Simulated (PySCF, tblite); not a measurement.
# C2H3F2NSe, a complex of two parts: infrared bands, interaction energy, NMR shifts, spin-spin couplings and electronic excitations, part 2 of 4

tblite 0.8.0 and PySCF 2.14.0. Atoms count from 0, parts from 1. The steps go on from the part before.

### Step 5. Shielding tensors: PBE0/pcSseg-1

The job: settings as JSON, then the geometry in Å.

```
{"job": {"kind": "nmr", "xc": "PBE0", "basis": "pcSseg-1"}, "charge": 0, "multiplicity": 1, "parts": [{"atoms": "0-2", "charge": 0, "multiplicity": 1}, {"atoms": "3-8", "charge": 0, "multiplicity": 1}]}
F     -0.107495     1.315522     1.726956
Se     0.759697     0.111652     0.660390
F     -0.826027    -0.524783     0.061908
C      0.813250    -3.377046    -2.429733
C      1.177144    -2.345365    -1.516105
N      1.486057    -1.518905    -0.786083
H     -0.273945    -3.413701    -2.500838
H      1.233842    -3.164198    -3.412240
H      1.186502    -4.336080    -2.071126
```

With the program's defaults for keys left out, this is: GIAO PBE0/pcSseg-1 NMR shielding, non-relativistic, gas phase.

Standard output:

```text
coarse grid: 40832 points
cycle   1  E = -2732.8905285383  dE = -4.649e-01  |g| = 1.091e+00  |ddm| = 2.952e+00
cycle   2  E = -2732.5324847469  dE =  3.580e-01  |g| = 1.777e+00  |ddm| = 1.568e+00
cycle   3  E = -2733.0229563132  dE = -4.905e-01  |g| = 2.325e-01  |ddm| = 1.119e+00
cycle   4  E = -2733.0312661697  dE = -8.310e-03  |g| = 7.910e-02  |ddm| = 1.675e-01
cycle   5  E = -2733.0318730400  dE = -6.069e-04  |g| = 3.870e-02  |ddm| = 6.106e-02
cycle   6  E = -2733.0321291903  dE = -2.562e-04  |g| = 8.679e-03  |ddm| = 2.475e-02
cycle   7  E = -2733.0321387254  dE = -9.535e-06  |g| = 5.431e-03  |ddm| = 8.491e-03
cycle   8  E = -2733.0321444475  dE = -5.722e-06  |g| = 5.051e-04  |ddm| = 3.126e-03
final grid: 85808 points
cycle   9  E = -2733.0321105316  dE = -7.107e-08  |g| = 5.448e-04  |ddm| = 1.113e-03
cycle  10  E = -2733.0321104825  dE =  4.908e-08  |g| = 7.475e-04  |ddm| = 9.213e-04
cycle  11  E = -2733.0321105771  dE = -9.457e-08  |g| = 2.482e-04  |ddm| = 5.487e-04
cycle  12  E = -2733.0321105900  dE = -1.290e-08  |g| = 1.605e-05  |ddm| = 1.506e-04
cycle  13  E = -2733.0321105900  dE = -1.546e-11  |g| = 1.078e-05  |ddm| = 1.511e-05
converged SCF energy = -2733.0321105900

GIAO shielding tensors (ppm)
atom      isotropic    diamagn.    paramagn.     s11        s22        s33       span
  0 F      227.958     474.987    -247.028    -57.712     85.822    655.765    713.477
  1 Se   -1449.048    2991.787   -4440.835  -3746.812  -1229.271    628.939   4375.751
  2 F      444.049     476.811     -32.761    -53.357    296.682   1088.824   1142.182
  3 C      185.924     250.448     -64.524    178.379    178.545    200.850     22.471
  4 C       54.173     268.131    -213.958    -52.606    -47.274    262.399    315.005
  5 N       -3.893     339.941    -343.833   -167.540   -161.703    317.565    485.106
  6 H       29.434      29.739      -0.305     24.403     27.980     35.920     11.517
  7 H       29.438      25.491       3.947     24.757     27.116     36.441     11.684
  8 H       29.438      24.361       5.077     24.760     27.118     36.437     11.677

== part 1 alone, relaxed ==
coarse grid: 17936 points
cycle   1  E = -2600.3292119649  dE = -8.018e-01  |g| = 1.037e+00  |ddm| = 1.898e+00
cycle   2  E = -2599.9963973211  dE =  3.328e-01  |g| = 1.699e+00  |ddm| = 1.435e+00
cycle   3  E = -2600.4356045001  dE = -4.392e-01  |g| = 2.448e-01  |ddm| = 1.034e+00
cycle   4  E = -2600.4451068544  dE = -9.502e-03  |g| = 5.772e-02  |ddm| = 1.461e-01
cycle   5  E = -2600.4454034125  dE = -2.966e-04  |g| = 5.858e-03  |ddm| = 2.956e-02
cycle   6  E = -2600.4454078036  dE = -4.391e-06  |g| = 7.997e-04  |ddm| = 5.036e-03
final grid: 36288 points
cycle   7  E = -2600.4453327275  dE = -1.093e-07  |g| = 7.101e-04  |ddm| = 1.278e-03
cycle   8  E = -2600.4453326239  dE =  1.036e-07  |g| = 1.081e-03  |ddm| = 9.447e-04
cycle   9  E = -2600.4453328036  dE = -1.798e-07  |g| = 1.884e-04  |ddm| = 6.182e-04
cycle  10  E = -2600.4453328095  dE = -5.879e-09  |g| = 1.751e-05  |ddm| = 1.204e-04
cycle  11  E = -2600.4453328096  dE = -3.820e-11  |g| = 8.747e-06  |ddm| = 1.365e-05
converged SCF energy = -2600.4453328096

GIAO shielding tensors (ppm)
atom      isotropic    diamagn.    paramagn.     s11        s22        s33       span
  0 F      370.387     472.825    -102.438    -85.929     52.386   1144.702   1230.631
  1 Se   -2522.121    2991.257   -5513.377  -5701.661  -2197.400    332.699   6034.360
  2 F      370.347     472.827    -102.481    -85.755     52.150   1144.645   1230.399

== part 2 alone, relaxed ==
coarse grid: 5096 points
cycle   1  E = -132.5190645214  dE =  2.822e-01  |g| = 4.011e-01  |ddm| = 2.137e+00
cycle   2  E = -132.3929791960  dE =  1.261e-01  |g| = 8.651e-01  |ddm| = 1.013e+00
cycle   3  E = -132.5592466168  dE = -1.663e-01  |g| = 7.314e-02  |ddm| = 6.487e-01
cycle   4  E = -132.5604735893  dE = -1.227e-03  |g| = 2.292e-02  |ddm| = 6.606e-02
cycle   5  E = -132.5605950306  dE = -1.214e-04  |g| = 3.748e-03  |ddm| = 1.823e-02
cycle   6  E = -132.5605982800  dE = -3.249e-06  |g| = 7.323e-04  |ddm| = 3.119e-03
final grid: 49528 points
cycle   7  E = -132.5768122061  dE = -1.161e-05  |g| = 4.653e-03  |ddm| = 1.371e-02
cycle   8  E = -132.5768126141  dE = -4.080e-07  |g| = 4.523e-03  |ddm| = 6.393e-03
cycle   9  E = -132.5768175149  dE = -4.901e-06  |g| = 4.347e-04  |ddm| = 2.918e-03
cycle  10  E = -132.5768175490  dE = -3.410e-08  |g| = 2.074e-04  |ddm| = 4.176e-04
cycle  11  E = -132.5768175575  dE = -8.491e-09  |g| = 4.506e-05  |ddm| = 1.366e-04
cycle  12  E = -132.5768175579  dE = -4.751e-10  |g| = 4.041e-06  |ddm| = 3.009e-05
converged SCF energy = -132.5768175579

GIAO shielding tensors (ppm)
atom      isotropic    diamagn.    paramagn.     s11        s22        s33       span
  0 C      186.273     249.547     -63.274    179.867    179.870    199.081     19.214
  1 C       66.776     260.820    -194.043    -45.936    -45.935    292.201    338.136
  2 N      -31.966     339.801    -371.766   -203.538   -203.534    311.175    514.713
  3 H       29.797      28.303       1.494     25.204     27.740     36.446     11.242
  4 H       29.797      28.303       1.494     25.204     27.741     36.445     11.242
  5 H       29.797      28.303       1.494     25.204     27.741     36.446     11.242
```

Wall time 21 s (1 thread of Arm Neoverse V1, shared host); peak memory 0.67 GiB.

Shifts follow as δ = σ(reference) − σ, with reference shieldings (ppm) from runs at the same level and on the same kind of geometry: 1H TMS 31.72, 13C TMS 186.9, 19F CFCl3 170.9, 15N NH3 267.7, 77Se Me2Se 1758. The references are single molecules in the gas phase, so shifts against H2O, NH3, PH3, H3PO4 or CFCl3 are not on the usual liquid scales and can be off by tens of ppm. Atoms listed in one row are averaged.

```csv
atoms,environment,σ (ppm),δ (ppm)
C4,"carbon bonded to C, N",54.2,132.8
C3,"carbon bonded to C, 3 H",185.9,1.0
H6,hydrogen on a carbon bonded to C,29.43,2.28
"H7, H8",hydrogen on a carbon bonded to C,29.44,2.28
F0,fluorine bonded to Se,228.0,-57.0
F2,fluorine bonded to Se,444.0,-273.1
Se1,selenium bonded to 2 F,-1449,3207
N5,nitrogen bonded to C,-3.9,271.6
```

Charges from the same density, by scheme (e):

```csv
atoms,Mulliken,IAO,Hirshfeld,ESP fit
F0,-0.47,-0.50,-0.25,-0.26
Se1,0.80,0.83,0.27,0.32
F2,-0.44,-0.46,-0.21,-0.24
C3,-0.23,-0.47,-0.06,-0.54
C4,0.20,0.24,0.15,0.48
N5,-0.40,-0.24,-0.15,-0.39
```

Mayer bond orders: F0–Se1 0.79, Se1–F2 0.80, C3–C4 1.07, C4–N5 2.77.

Against the parts alone, each relaxed by itself:

```csv
atom,σ alone (ppm),σ in the cluster,shift on binding (ppm)
Se1,-2522.12,-1449.05,-1073.07
F0,370.39,227.96,+142.43
F2,370.35,444.05,-73.70
N5,-31.97,-3.89,-28.07
C4,66.78,54.17,+12.60
H6,29.80,29.43,+0.36
H7,29.80,29.44,+0.36
H8,29.80,29.44,+0.36
```

### Step 6. Indirect couplings: B3LYP/pcSseg-1+pcJ-1

The job: settings as JSON, then the geometry in Å.

```
{"job": {"kind": "j", "xc": "B3LYP", "basis": "pcJ-1"}, "charge": 0, "multiplicity": 1, "parts": [{"atoms": "0-2", "charge": 0, "multiplicity": 1}, {"atoms": "3-8", "charge": 0, "multiplicity": 1}]}
F     -0.107495     1.315522     1.726956
Se     0.759697     0.111652     0.660390
F     -0.826027    -0.524783     0.061908
C      0.813250    -3.377046    -2.429733
C      1.177144    -2.345365    -1.516105
N      1.486057    -1.518905    -0.786083
H     -0.273945    -3.413701    -2.500838
H      1.233842    -3.164198    -3.412240
H      1.186502    -4.336080    -2.071126
```

Method: B3LYP/pcJ-1 Se:pcSseg-1 indirect spin-spin coupling, non-relativistic, gas phase.

Standard output:

```text
coarse grid: 40832 points
cycle   1  E = -2733.5858938390  dE = -4.743e-01  |g| = 1.176e+00  |ddm| = 2.838e+00
cycle   2  E = -2733.0568133983  dE =  5.291e-01  |g| = 2.096e+00  |ddm| = 1.754e+00
cycle   3  E = -2733.7343081430  dE = -6.775e-01  |g| = 2.828e-01  |ddm| = 1.312e+00
cycle   4  E = -2733.7459090168  dE = -1.160e-02  |g| = 1.152e-01  |ddm| = 2.163e-01
cycle   5  E = -2733.7471985187  dE = -1.290e-03  |g| = 6.221e-02  |ddm| = 9.075e-02
cycle   6  E = -2733.7478640519  dE = -6.655e-04  |g| = 1.413e-02  |ddm| = 3.815e-02
cycle   7  E = -2733.7478953849  dE = -3.133e-05  |g| = 7.934e-03  |ddm| = 1.296e-02
cycle   8  E = -2733.7479064882  dE = -1.110e-05  |g| = 7.888e-04  |ddm| = 4.399e-03
cycle   9  E = -2733.7479066399  dE = -1.517e-07  |g| = 1.973e-04  |ddm| = 9.202e-04
final grid: 85808 points
cycle  10  E = -2733.7478704697  dE = -7.528e-08  |g| = 2.308e-04  |ddm| = 6.441e-04
cycle  11  E = -2733.7478704512  dE =  1.846e-08  |g| = 3.812e-04  |ddm| = 3.795e-04
cycle  12  E = -2733.7478704775  dE = -2.627e-08  |g| = 1.136e-04  |ddm| = 2.572e-04
cycle  13  E = -2733.7478704800  dE = -2.535e-09  |g| = 1.801e-05  |ddm| = 6.482e-05
cycle  14  E = -2733.7478704801  dE = -4.502e-11  |g| = 8.900e-06  |ddm| = 1.451e-05
converged SCF energy = -2733.7478704801

Indirect spin-spin couplings (Hz)
  i      j    bonds     total        FC       PSO       DSO        SD
  0 F    2 F    2    866.822    -5.537   560.150    -0.231   312.439
  0 F    4 C   99      1.888     9.363    -5.393    -0.543    -1.539
  0 F    5 N   99    -33.064   -30.600    -2.494     0.334    -0.303
  0 F    6 H   99     -0.419    -0.085     0.604    -0.926    -0.012
  0 F    7 H   99     -0.944    -0.326     0.461    -1.071    -0.008
  0 F    8 H   99     -0.943    -0.326     0.460    -1.065    -0.012
  2 F    4 C   99     13.619     1.584     6.749     0.153     5.133
  2 F    5 N   99      3.354     0.303     1.814    -0.128     1.365
  2 F    6 H   99      1.872     1.444    -0.492     0.837     0.083
  2 F    7 H   99      0.939     0.319     0.927    -0.308     0.000
  2 F    8 H   99      0.908     0.299     0.900    -0.290    -0.002
  3 C    4 C    1     70.707    72.284    -2.079     0.213     0.290
  3 C    5 N    2      2.199     1.921     0.329     0.062    -0.113
  3 C    6 H    1    141.212   139.386     1.066     0.599     0.162
  3 C    7 H    1    142.119   140.281     1.085     0.588     0.165
  3 C    8 H    1    142.251   140.415     1.083     0.588     0.165
  4 C    5 N    1    -29.148   -21.372    -1.061    -0.044    -6.671
  4 C    6 H    2    -10.374   -10.515     0.018    -0.061     0.185
  4 C    7 H    2    -10.571   -10.645     0.018    -0.099     0.156
  4 C    8 H    2    -10.533   -10.606     0.016    -0.099     0.156
  5 N    6 H    3     -2.555    -2.373    -0.377     0.167     0.028
  5 N    7 H    3     -2.323    -2.148    -0.382     0.169     0.039
  5 N    8 H    3     -2.341    -2.165    -0.384     0.169     0.039
  6 H    7 H    2    -18.269   -18.573     2.998    -2.896     0.202
  6 H    8 H    2    -18.214   -18.517     3.001    -2.899     0.201
  7 H    8 H    2    -17.498   -17.791     3.049    -2.954     0.198

== part 1 alone, relaxed ==
coarse grid: 17936 points
cycle   1  E = -2600.8447908185  dE = -7.807e-01  |g| = 1.114e+00  |ddm| = 1.884e+00
cycle   2  E = -2600.3472538011  dE =  4.975e-01  |g| = 2.013e+00  |ddm| = 1.604e+00
cycle   3  E = -2600.9646805101  dE = -6.174e-01  |g| = 2.837e-01  |ddm| = 1.211e+00
cycle   4  E = -2600.9772864070  dE = -1.261e-02  |g| = 7.187e-02  |ddm| = 1.737e-01
cycle   5  E = -2600.9777476375  dE = -4.612e-04  |g| = 9.584e-03  |ddm| = 3.852e-02
cycle   6  E = -2600.9777624641  dE = -1.483e-05  |g| = 9.687e-04  |ddm| = 9.835e-03
cycle   7  E = -2600.9777626251  dE = -1.610e-07  |g| = 5.683e-04  |ddm| = 1.276e-03
final grid: 36288 points
cycle   8  E = -2600.9776551118  dE =  8.372e-08  |g| = 1.128e-03  |ddm| = 9.694e-04
cycle   9  E = -2600.9776544027  dE =  7.090e-07  |g| = 2.411e-03  |ddm| = 1.790e-03
cycle  10  E = -2600.9776553136  dE = -9.109e-07  |g| = 7.259e-05  |ddm| = 1.210e-03
cycle  11  E = -2600.9776553144  dE = -7.813e-10  |g| = 1.960e-05  |ddm| = 6.240e-05
converged SCF energy = -2600.9776553144

Indirect spin-spin couplings (Hz)
  i      j    bonds     total        FC       PSO       DSO        SD
  0 F    2 F    2   1469.801     3.198   980.289    -0.858   487.173

== part 2 alone, relaxed ==
coarse grid: 5096 points
cycle   1  E = -132.6934646724  dE =  2.576e-01  |g| = 4.353e-01  |ddm| = 2.011e+00
cycle   2  E = -132.5344143474  dE =  1.591e-01  |g| = 9.606e-01  |ddm| = 1.115e+00
cycle   3  E = -132.7375357851  dE = -2.031e-01  |g| = 1.054e-01  |ddm| = 7.442e-01
cycle   4  E = -132.7400009496  dE = -2.465e-03  |g| = 3.070e-02  |ddm| = 8.447e-02
cycle   5  E = -132.7402138176  dE = -2.129e-04  |g| = 5.311e-03  |ddm| = 2.259e-02
cycle   6  E = -132.7402201844  dE = -6.367e-06  |g| = 9.538e-04  |ddm| = 4.460e-03
final grid: 49528 points
cycle   7  E = -132.7635312028  dE = -4.241e-05  |g| = 4.314e-03  |ddm| = 9.769e-03
cycle   8  E = -132.7635304929  dE =  7.099e-07  |g| = 4.575e-03  |ddm| = 5.381e-03
cycle   9  E = -132.7635353438  dE = -4.851e-06  |g| = 2.958e-04  |ddm| = 2.726e-03
cycle  10  E = -132.7635353165  dE =  2.728e-08  |g| = 4.781e-04  |ddm| = 5.181e-04
cycle  11  E = -132.7635353633  dE = -4.677e-08  |g| = 5.717e-05  |ddm| = 3.032e-04
cycle  12  E = -132.7635353640  dE = -7.571e-10  |g| = 9.413e-06  |ddm| = 4.483e-05
converged SCF energy = -132.7635353640

Indirect spin-spin couplings (Hz)
  i      j    bonds     total        FC       PSO       DSO        SD
  0 C    1 C    1     68.660    69.719    -1.652     0.183     0.410
  0 C    2 N    2      3.003     2.650     0.374     0.083    -0.104
  0 C    3 H    1    140.181   138.328     1.143     0.539     0.171
  0 C    4 H    1    140.176   138.324     1.143     0.539     0.171
  0 C    5 H    1    140.182   138.330     1.143     0.539     0.171
  1 C    2 N    1    -22.427   -15.941    -0.080     0.006    -6.413
  1 C    3 H    2    -10.246   -10.357     0.136    -0.176     0.151
  1 C    4 H    2    -10.248   -10.359     0.136    -0.176     0.151
  1 C    5 H    2    -10.248   -10.359     0.136    -0.176     0.151
  2 N    3 H    3     -1.618    -1.477    -0.411     0.237     0.034
  2 N    4 H    3     -1.618    -1.477    -0.411     0.237     0.033
  2 N    5 H    3     -1.618    -1.477    -0.411     0.237     0.033
  3 H    4 H    2    -17.112   -17.344     3.093    -3.069     0.208
  3 H    5 H    2    -17.107   -17.339     3.093    -3.069     0.208
  4 H    5 H    2    -17.106   -17.338     3.093    -3.069     0.208
```

Wall time 77 s (1 thread of Arm Neoverse V1, shared host); peak memory 0.93 GiB.

A choice of the couplings up to four bonds, sorted by the number of bonds, with means over like pairs; isotopes 13C, 19F, 1H, 15N:

```csv
pair,bonds,J (Hz),Fermi contact (Hz)
C3–H7,1,142.2,140.3
C3–H6,1,141.2,139.4
C3–C4,1,70.7,72.3
C4–N5,1,-29.1,-21.4
F0–F2,2,866.8,-5.5
H6–H7,2,-18.2,-18.5
H7–H8,2,-17.5,-17.8
C4–H7,2,-10.6,-10.6
C4–H6,2,-10.4,-10.5
C3–N5,2,2.2,1.9
N5–H6,3,-2.6,-2.4
N5–H7,3,-2.3,-2.2
```

The response was solved for the nuclei of C, F, H, N alone, so couplings that need other nuclei can be missing.

Quadrupole couplings from the field gradients of the same density:

```csv
atom,isotope,eQq/h (MHz),η
N5,14N,-3.338,0.07
```

Against the parts alone, each relaxed by itself:

```csv
pair,alone (Hz),in the cluster,change (Hz)
F0–F2,1469.8,866.8,-603.0
C4–N5,-22.4,-29.1,-6.7
C3–H8,140.2,142.3,+2.1
C3–C4,68.7,70.7,+2.0
C3–H7,140.2,142.1,+1.9
H6–H7,-17.1,-18.3,-1.2
```

(Part 2 of 4 ends here.)
